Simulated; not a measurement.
# TiO (P-6m2): single point with LDA+U

Aim: the single point of TiO with LDA+U.

Program: an electronic-structure code. These are calculated values, not measurements. Logs are shortened: lines on timing, memory, paths and dates and some standing lists are left out, and cuts for length are marked.

## Step 1: The cell of the first run

The structure is hexagonal, space group P-6m2 (No. 187). The conventional cell has a = 3.009 Å, b = 3.009 Å, c = 2.937 Å, α = 90.00°, β = 90.00°, γ = 120.00°. Around Ti (site symmetry -6m2) lie 6 O at 2.27 Å. Around O (site symmetry -6m2) lie 6 Ti at 2.27 Å.

The cell comes from a database or a generator and needn't be the stable form of this composition.

## Step 2: Single point, LDA+U, collinear spin, antiferromagnetic start (another cell of the same crystal, with 4 atoms)

input.yaml reads:

```yaml
crystal:
  lattice:
    - [1.50471707, 2.60624643, 0.0]
    - [-4.51415123, 2.60624643, 0.0]
    - [0.0, 0.0, 2.93705863]
  atoms:
    - { symbol: Ti, position: [0.0, 0.0, 0.0], spin: 1.0 }
    - { symbol: Ti, position: [0.5, 0.5, 0.0], spin: -1.0 }
    - { symbol: O, position: [0.5, 0.8333333333, 0.5] }
    - { symbol: O, position: [0.0, 0.3333333333, 0.5] }
hamiltonian:
  xc: lda
  pseudopotentials: { kind: paw }
  hubbard: { sites: [{ species: Ti, l: d, u_eff: 4.0 }] }
magnetization:
  spin_polarized: true
kpoints:
  mp_grid: { grid: [6, 4, 6] }
scf:
  occupations: { method: gaussian, width: 0.05 }
output:
  forces: true
  stress: true
  eigenvalues: true
  write_density: true
  write_potential: true
  elf: true
  volumetric_format: npy
```

Potentials or basis: built-in PAW.

Run with:

```bash
$ dft run input.yaml --threads 2 --pin off --max-ram 5632MiB --backend cpu --events-out ev --progress --plain --runs-dir out
```

Log:

```text
Warning: RAYON_NUM_THREADS=2 ignored (pool sized by the plan → 2); use --threads N
Ti: projections on atomic orbitals take those of the free atom [Ne] 3s2 3p6 3d2 4s2, of charge +0.00 (hamiltonian.pseudopotentials.projection_atoms); the dataset's partial waves leave at most 4.1e-7 of an orbital's norm unspanned inside its sphere
O: projections on atomic orbitals take those of the free atom [He] 2s2 2p4, of charge +0.00 (hamiltonian.pseudopotentials.projection_atoms); the dataset's partial waves leave at most 1.9e-8 of an orbital's norm unspanned inside its sphere
Engine: dft, x86_64-unknown-linux-gnu
Pseudopotentials: kind: paw
Pseudopotential: Ti, paw, valence charge 12, recommended cutoff 420 eV (normal), Ti.paw
Pseudopotential: O, paw, valence charge 6, recommended cutoff 420 eV (normal), O.paw
Functional definition: SPW92
  exchange = slater_x
  correlation = pw_c
Crystal: 4 atoms, lattice volume = 46.073 Å³
Basis set: ecut = 420 eV, 855 PW (Γ)
Bands: 23, of which v1, the nominal top of the filled ones, is band 18 counted from 1 (17 counted from 0)
Symmetry: 4 space group operations
Space group: Pmm2 (ITA 25), of the structure as read, at distance tolerance 3.6e-5 Å
Magnetic group: BNS 25.64 (UNI 162), of the structure as read, at distance tolerance 3.6e-5 Å
k-points: 48 of 144 (time reversal used)
Non-local potential: Ti, projectors of the file, l = 0: 3, l = 1: 2, l = 2: 3, l = 3: 1
Non-local potential: O, projectors of the file, l = 0: 2, l = 1: 2, l = 2: 1
PAW form: soft (Blöchl's): semilocal exchange-correlation on the pseudo side does not see the compensation charge
PAW frozen core: Ti, regenerated for the run's functional, and the local potential with it (the file was generated under x = pbe(κ = 0.804, μ = 0.2195149727645171), c = pbe(β = 0.06672455060314922))
PAW frozen core: O, regenerated for the run's functional, and the local potential with it (the file was generated under x = pbe(κ = 0.804, μ = 0.2195149727645171), c = pbe(β = 0.06672455060314922))
PAW one-centre angular grid: Ti, 590 points (default); XC on 64 Gauss nodes
PAW one-centre angular grid: O, 110 points (default); XC on 64 Gauss nodes
Initial density: superposition of atomic densities (chi_scale 0.1, normalization cell, long waves kept (reshape's long-wave potential 0.00 eV rms))
Starting moments: Σ|m| = 2 μB on 2 of 4 sites
Starting magnetic order: antiferromagnet; a translation exchanges its spin sublattices: spin-degenerate at every k-point
Initial wavefunctions: pseudopotential atomic-orbital guess
Functional: x = slater, c = lda
SCF iter   1: F=—  HF=-6008.267287 eV  |F-HF|=—  |Δ(HF+E_count)|=         —  Δρ=5.78e-2 (↑5.78e-2 ↓5.78e-2)  dr2=5.06e0  dr2_m=1.12e-1  M=0.000 μB ∫|m|=2.002 μB  β_m=0.30  ethr=3.10e-3  ⟨swp⟩=4.8  Hψ=3970  notcnv=0
preconditioner: auto → Kerker (q_TF=auto, 2.618 Å⁻¹)  [metal: Δε(μ)=0.031 eV  Ē_g=8.223 eV  σ=0.050 eV  W_gap=0.33  n_scr=16 (ndim 8)  ℏωp=24.5 eV  f_vac=0.000  D(μ)=0.79/eV (n_scr^D=2)]
[... 51 lines left out ...]
SCF 3 converged in 2 iterations: F = -6008.971897 eV  dr2 = 2.89e-9
the translation (0.5, 0.5, 0) carries every atom to within crystal.symmetry.tolerance of an atom of its element with the starting moment reversed, but both spin channels are solved: the run starts from a saved state that isn't shown to keep it, or this solve from the single point that its walk made first
iter 1 solved again at ethr=8.02e-12 eV; its pass at ethr=2.78e-6 eV (dr2=2.89e-9 eV) is discarded
SCF iter   1: F=—  HF=-6008.971897 eV  |F-HF|=—  |Δ(HF+E_count)|=         —  Δρ=2.10e-6 (↑2.10e-6 ↓2.10e-6)  dr2=2.89e-9  dr2_m=8.43e-10  M=0.000 μB ∫|m|=3.194 μB  ethr=8.02e-12  ⟨swp⟩=1.0  Hψ=15698  notcnv=0
SCF iter   2: F=—  HF=-6008.606775 eV  |F-HF|=—  |Δ(HF+E_count)|=   3.65e-1  Δρ=8.72e-3 (↑8.72e-3 ↓8.72e-3)  dr2=3.14e-2  dr2_m=1.53e-2  M=0.000 μB ∫|m|=3.381 μB  ethr=2.78e-6  ⟨swp⟩=1.0  Hψ=19752  notcnv=0
SCF iter   3: F=—  HF=-6008.966391 eV  |F-HF|=—  |Δ(HF+E_count)|=   3.60e-1  Δρ=2.33e-3 (↑2.33e-3 ↓2.33e-3)  dr2=2.79e-3  dr2_m=1.17e-3  M=0.000 μB ∫|m|=3.198 μB  ethr=1.73e-5  ⟨swp⟩=1.0  Hψ=9822  notcnv=0
SCF iter   4: F=—  HF=-6008.971869 eV  |F-HF|=—  |Δ(HF+E_count)|=   5.48e-3  Δρ=4.19e-4 (↑4.19e-4 ↓4.19e-4)  dr2=1.56e-4  dr2_m=1.06e-5  M=0.000 μB ∫|m|=3.192 μB  ethr=2.78e-6  ⟨swp⟩=1.0  Hψ=8770  notcnv=0
SCF converged after 2 iterations
Magnetization: 0.0000 μB (18.0000 up, 18.0000 down)
Absolute magnetization: 3.1941 μB (∫|ρ↑−ρ↓|, with the PAW one-centre terms)
Spin contamination: 1.5867 ħ² per cell (⟨S²⟩ above its minimum at these occupations)
Per-site moments (μB) at R_I (Å): [(1.2015355936619805, 0.9384240208444732), (-1.201535595321793, 0.9384240208444732), (-0.012115629559459808, 0.9384240208444732), (0.012115629828703555, 0.9384240208444732)]
Free energy (F): -6008.971897 eV
Harris-Foulkes:  -6008.971897 eV  (|F-HF|=1.69e-10)
Internal energy: -6008.971897 eV  (E = F + TS)
E sigma→0 (E₀):  -6008.971897 eV
Fermi energy:    13.550298 eV
--- Per-component energies (eV) ---
  E_band       = -291.810084
  E_kinetic    = 890.269570
  E_local      = -2098.793321  (includes V_loc(G=0)·N_el)
  E_nonlocal   = 129.175825
  E_hartree    = 818.433494
  E_xc         = -337.095715
  E_vxc        = -428.258300  (∫ρ·V_xc dr)
  E_hubbard    = 4.068045  (on-site DFT+U / exact-exchange correction)
  E_vhub       = -2.395947  (the Hubbard potential's part of the band-sum identity)
  E_paw        = -2293.990647  (= ΣΔE_a)
  E_vpaw       = -418.682942  (= ΣTr[D̂ρ^β])
  E_aug_tail   = 0.005293  (compensation charges beyond the density's cutoff)
  E_ewald      = -3121.890186
  E_core_change = 0.845744  (= ΣΔE_core)
  E_smearing   = -0.000000  (= −TS)
  E_closure    = 0.000000  (closes the sum)
  Σ components = -6008.971897   (vs F -6008.971897, Δ=0.00e0)
--- Forces (eV/Å), atoms counted from 1 ---
  atom   1  Ti    -0.03583752    -0.20375567     0.00000000
  atom   2  Ti    -0.03583754    -0.20375566     0.00000000
  atom   3  O      0.03582990     0.20375368     0.00000000
  atom   4  O      0.03582991     0.20375368     0.00000000
  max |Σ_I F_I| component: 1.53e-5 eV/Å
--- Stress (GPa, compression-positive) ---
      -16.022143       0.222435       0.000000
        0.222383     -13.918428       0.000000
        0.000000       0.000000     -18.633004
  P = ⅓ Tr σ = -16.1912 GPa (-161.912 kbar)
--- Band table (eV; the first three rows and the last of 112) ---
  k-point 0 ↑: bands = ["-44.0608", "-42.7644", "-20.6865", "-20.5000", "-20.4982", "-19.5303", "-19.2834", "-18.9810", "-6.3804", "-5.4305", "5.9498", "8.7851", "8.8565", "9.1771", "9.2235", "9.3439", "10.3703", "12.3249", "13.8778", "14.8646", "15.7709", "16.1510", "16.7765"]
  k-point 1 ↑: bands = ["-44.0482", "-42.7557", "-20.6730", "-20.6009", "-20.4841", "-19.5195", "-19.3835", "-18.9662", "-6.1634", "-5.3658", "6.2083", "7.8832", "8.3006", "8.9655", "9.0902", "9.2764", "11.2685", "12.4975", "14.6154", "14.9554", "15.5435", "16.1961", "16.4704"]
  k-point 2 ↑: bands = ["-44.0273", "-42.7331", "-20.7946", "-20.6478", "-20.4570", "-19.5829", "-19.4984", "-18.9378", "-5.7056", "-5.2562", "6.2078", "6.6950", "7.5334", "8.7178", "9.3573", "9.4421", "11.9807", "12.7339", "14.6825", "15.2551", "16.0371", "16.5272", "16.8062"]
  k-point 55 ↓: bands = ["-43.9888", "-42.6913", "-20.8607", "-20.8204", "-20.4619", "-19.7067", "-19.6150", "-18.9509", "-5.2193", "-5.2077", "6.7824", "6.9926", "7.2409", "7.2657", "8.5651", "8.6191", "12.2652", "12.7708", "15.4282", "15.8729", "16.3013", "16.3416", "17.6798"]
Occupation matrices written to <dir>
```

rho_z.tsv:

```text
# z_ang	rho[e/angstrom^3]	rho_spin[e/angstrom^3]
# format = dft-planar-average/11
# lattice	1.504717073	2.606246428	0.000000000
# lattice	-4.514151233	2.606246424	0.000000000
# lattice	0.000000000	0.000000000	2.937058630
# sites	4
# site	22	0.000000000	0.000000000	0.000000000
# site	22	-1.504717080	2.606246426	0.000000000
# site	8	-3.009434158	3.474995234	1.468529315
# site	8	-1.504717078	0.868748808	1.468529315
0.000000	1.468488e0	6.533822e-11
0.146853	1.363282e0	4.917377e-11
0.293706	1.091349e0	9.241277e-12
0.440559	7.644337e-1	-2.871776e-11
0.587412	5.055491e-1	-4.157175e-11
0.734265	3.827340e-1	-3.348786e-11
[... 12 lines left out ...]
2.643353	1.091349e0	9.241265e-12
2.790206	1.363282e0	4.917374e-11
```

Run time: 69 s. Hardware: 2 threads of Intel Xeon at 2.70GHz, shared host; peak memory 0.67 GiB.

Results:

| Item | Value |
| --- | --- |
| Free energy | -6008.9719 eV |
| Pressure | -16.2 GPa |
| Largest force | 0.207 eV/Å |
| Band gap on the k mesh | 0.65 eV |
| Net moment | 0.00 μB per cell |
| Absolute moment | 3.19 μB per cell |
| Site moments | Ti +1.20, -1.20; O -0.01, +0.01 μB |

Forces on the atoms (eV/Å):
```
Ti  -0.036 -0.204  0.000
Ti  -0.036 -0.204  0.000
O    0.036  0.204  0.000
O    0.036  0.204  0.000
```

Stress tensor (GPa, compression positive):
```
-16.02   0.22   0.00
  0.22 -13.92   0.00
  0.00   0.00 -18.63
```

Levels at points of the mesh, in eV from the valence-band top:
Spin up:
| k point | band 15 | band 16 | band 17 | band 18 | band 19 | band 20 | band 21 | band 22 |
| --- | --- | --- | --- | --- | --- | --- | --- | --- |
| (0.00, 0.00, 0.00) | -4.00 | -3.88 | -2.85 | -0.90 | 0.65 | 1.64 | 2.55 | 2.93 |
| (0.00, 0.00, -0.50) | -3.70 | -3.66 | -1.38 | 0.00 | 1.40 | 2.10 | 2.82 | 3.16 |
| (0.00, -0.50, 0.00) | -4.11 | -3.95 | -2.69 | -0.41 | 0.74 | 2.35 | 2.95 | 3.13 |
| (0.00, -0.50, -0.50) | -4.26 | -4.17 | -1.68 | -0.37 | 1.62 | 2.23 | 2.57 | 3.33 |
| (-0.50, 0.00, 0.00) | -4.39 | -4.33 | -1.97 | -0.71 | 1.89 | 2.44 | 2.66 | 2.70 |
| (-0.50, 0.00, -0.50) | -4.72 | -4.70 | -0.92 | -0.31 | 2.20 | 2.77 | 3.01 | 3.14 |
| (-0.50, -0.50, 0.00) | -4.03 | -4.00 | -2.60 | -1.25 | 1.84 | 3.05 | 3.10 | 3.32 |
| (-0.50, -0.50, -0.50) | -4.66 | -4.60 | -0.96 | -0.45 | 2.21 | 2.65 | 3.08 | 3.12 |
Spin down:
| k point | band 14 | band 15 | band 16 | band 17 | band 18 | band 19 | band 20 | band 21 | band 22 | band 23 |
| --- | --- | --- | --- | --- | --- | --- | --- | --- | --- | --- |
| (0.00, 0.00, 0.00) | -4.05 | -4.00 | -3.88 | -2.85 | -0.90 | 0.65 | 1.64 | 2.55 | 2.93 | 3.55 |
| (0.00, 0.00, -0.50) | -4.66 | -3.70 | -3.66 | -1.38 | 0.00 | 1.40 | 2.10 | 2.82 | 3.16 | 3.70 |
| (0.00, -0.50, 0.00) | -4.15 | -4.11 | -3.95 | -2.69 | -0.41 | 0.74 | 2.35 | 2.95 | 3.13 | 3.27 |
| (0.00, -0.50, -0.50) | -4.88 | -4.26 | -4.17 | -1.68 | -0.37 | 1.62 | 2.23 | 2.57 | 3.33 | 3.53 |
| (-0.50, 0.00, 0.00) | -4.94 | -4.39 | -4.33 | -1.97 | -0.71 | 1.89 | 2.44 | 2.66 | 2.70 | 2.84 |
| (-0.50, 0.00, -0.50) | -5.93 | -4.72 | -4.70 | -0.92 | -0.31 | 2.20 | 2.77 | 3.01 | 3.14 | 4.48 |
| (-0.50, -0.50, 0.00) | -4.36 | -4.03 | -4.00 | -2.60 | -1.25 | 1.84 | 3.05 | 3.10 | 3.32 | 3.74 |
| (-0.50, -0.50, -0.50) | -5.96 | -4.66 | -4.60 | -0.96 | -0.45 | 2.21 | 2.65 | 3.08 | 3.12 | 4.46 |

Eigenvalues of the final occupation matrices:
| site | spin | trace | eigenvalues |
| --- | --- | --- | --- |
| site 1 | 1 | 2.12 | 0.12 0.13 0.14 0.86 0.88 |
| site 1 | 2 | 0.51 | 0.09 0.10 0.10 0.11 0.11 |
| site 2 | 1 | 0.51 | 0.09 0.10 0.10 0.11 0.11 |
| site 2 | 2 | 2.12 | 0.12 0.13 0.14 0.86 0.88 |

Caveat: the magnetic or orbital state may not be the lowest; the pressure holds a Pulay correction of +0.8 GPa for the finite cutoff; the PAW data sets come from PBE, with cores solved anew for the run's functional, which leaves a small shift of forces and pressure. The state reached can hang on the start; a lower one may exist.
